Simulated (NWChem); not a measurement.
System meant: hexafluoro-2-butyne (C4F6); SMILES FC(F)(F)C#CC(F)(F)F

The following NWChem deck was run.

```
start job
memory heap 200 mb stack 900 mb global 1100 mb
geometry units angstroms noautoz
  F      2.632305     0.784400    -0.690732
  C      2.070868    -0.114105     0.110467
  F      2.486827     0.116614     1.350946
  F      2.493318    -1.319980    -0.252999
  C      0.600649    -0.033173     0.032568
  C     -0.600581     0.033499    -0.032344
  C     -2.070893     0.114202    -0.110382
  F     -2.632197    -0.789806     0.684801
  F     -2.494125     1.317610     0.260373
  F     -2.486134    -0.109036    -1.352554
end
basis spherical
  F library def2-svp
  C library def2-svp
end
dft
  xc pbe0
  iterations 4
  mulliken
end
task dft energy
```

End of the output:

```
    Atom       Charge   Shell Charges
 -----------   ------   -------------------------------------------------------
    1 F    9     9.04   1.98  1.02  0.73  3.21  2.08  0.01
    2 C    6     5.85   1.96  0.59  0.28  1.69  0.91  0.42
    3 F    9     9.04   1.98  1.02  0.73  3.21  2.08  0.01
    4 F    9     9.04   1.98  1.02  0.73  3.21  2.08  0.01
    5 C    6     6.04   1.97  0.65  0.31  1.88  1.16  0.07
    6 C    6     6.04   1.97  0.65  0.31  1.88  1.16  0.07
    7 C    6     5.85   1.96  0.59  0.28  1.69  0.91  0.41
    8 F    9     9.04   1.98  1.02  0.73  3.21  2.08  0.01
    9 F    9     9.04   1.98  1.02  0.73  3.21  2.08  0.01
   10 F    9     9.04   1.98  1.02  0.73  3.21  2.08  0.01

 center of mass
 --------------
 x =   0.00000000 y =   0.00000000 z =   0.00000021

 moments of inertia (a.u.)
 ------------------
        3351.910683213692           0.000000000000           0.000000000000
           0.000000000000        3351.910683213691           0.000000000000
           0.000000000000           0.000000000000         629.241836044646

     Multipole analysis of the density
     ---------------------------------

     L   x y z        total         alpha         beta         nuclear
     -   - - -        -----         -----         ----         -------
     0   0 0 0     -0.000000    -39.000000    -39.000000     78.000000

     1   1 0 0      0.000000      0.000000      0.000000      0.000000
     1   0 1 0      0.000000      0.000000      0.000000      0.000000
     1   0 0 1      0.000280      0.000140      0.000140      0.000000

     2   2 0 0    -38.868523    -93.956018    -93.956018    149.043512
     2   1 1 0      0.000000      0.000000      0.000000     -0.000000
     2   1 0 1      0.000000      0.000000      0.000000      0.000000
     2   0 2 0    -38.868523    -93.956018    -93.956018    149.043512
     2   0 1 1      0.000000      0.000000      0.000000     -0.000000
     2   0 0 2    -40.949462   -745.159327   -745.159327   1449.369192

 ------------------------------------------------------------------------
 dft energy failed                                                                                  0
 ------------------------------------------------------------------------
 ------------------------------------------------------------------------
  current input line :
    24: task dft energy
 ------------------------------------------------------------------------
 ------------------------------------------------------------------------
 This type of error is most commonly associated with calculations not reaching convergence criteria
 ------------------------------------------------------------------------
 For more information see the NWChem manual at https://nwchemgit.github.io

0:dft energy failed:Received an Error in Communication
```

**Question.** Can this run be used? If not, why, and what is the fix?

**Answer.** The run did not converge; its last values are not results. Cause: the SCF was allowed too few iterations. This input runs:
```
start job
memory heap 200 mb stack 900 mb global 1100 mb
geometry units angstroms noautoz
  F      2.632305     0.784400    -0.690732
  C      2.070868    -0.114105     0.110467
  F      2.486827     0.116614     1.350946
  F      2.493318    -1.319980    -0.252999
  C      0.600649    -0.033173     0.032568
  C     -0.600581     0.033499    -0.032344
  C     -2.070893     0.114202    -0.110382
  F     -2.632197    -0.789806     0.684801
  F     -2.494125     1.317610     0.260373
  F     -2.486134    -0.109036    -1.352554
end
basis spherical
  * library def2-svp
end
dft
  xc pbe0
  iterations 150
  mulliken
end
task dft energy
```
It converges to -750.10457 Ha (PBE0/def2-SVP).
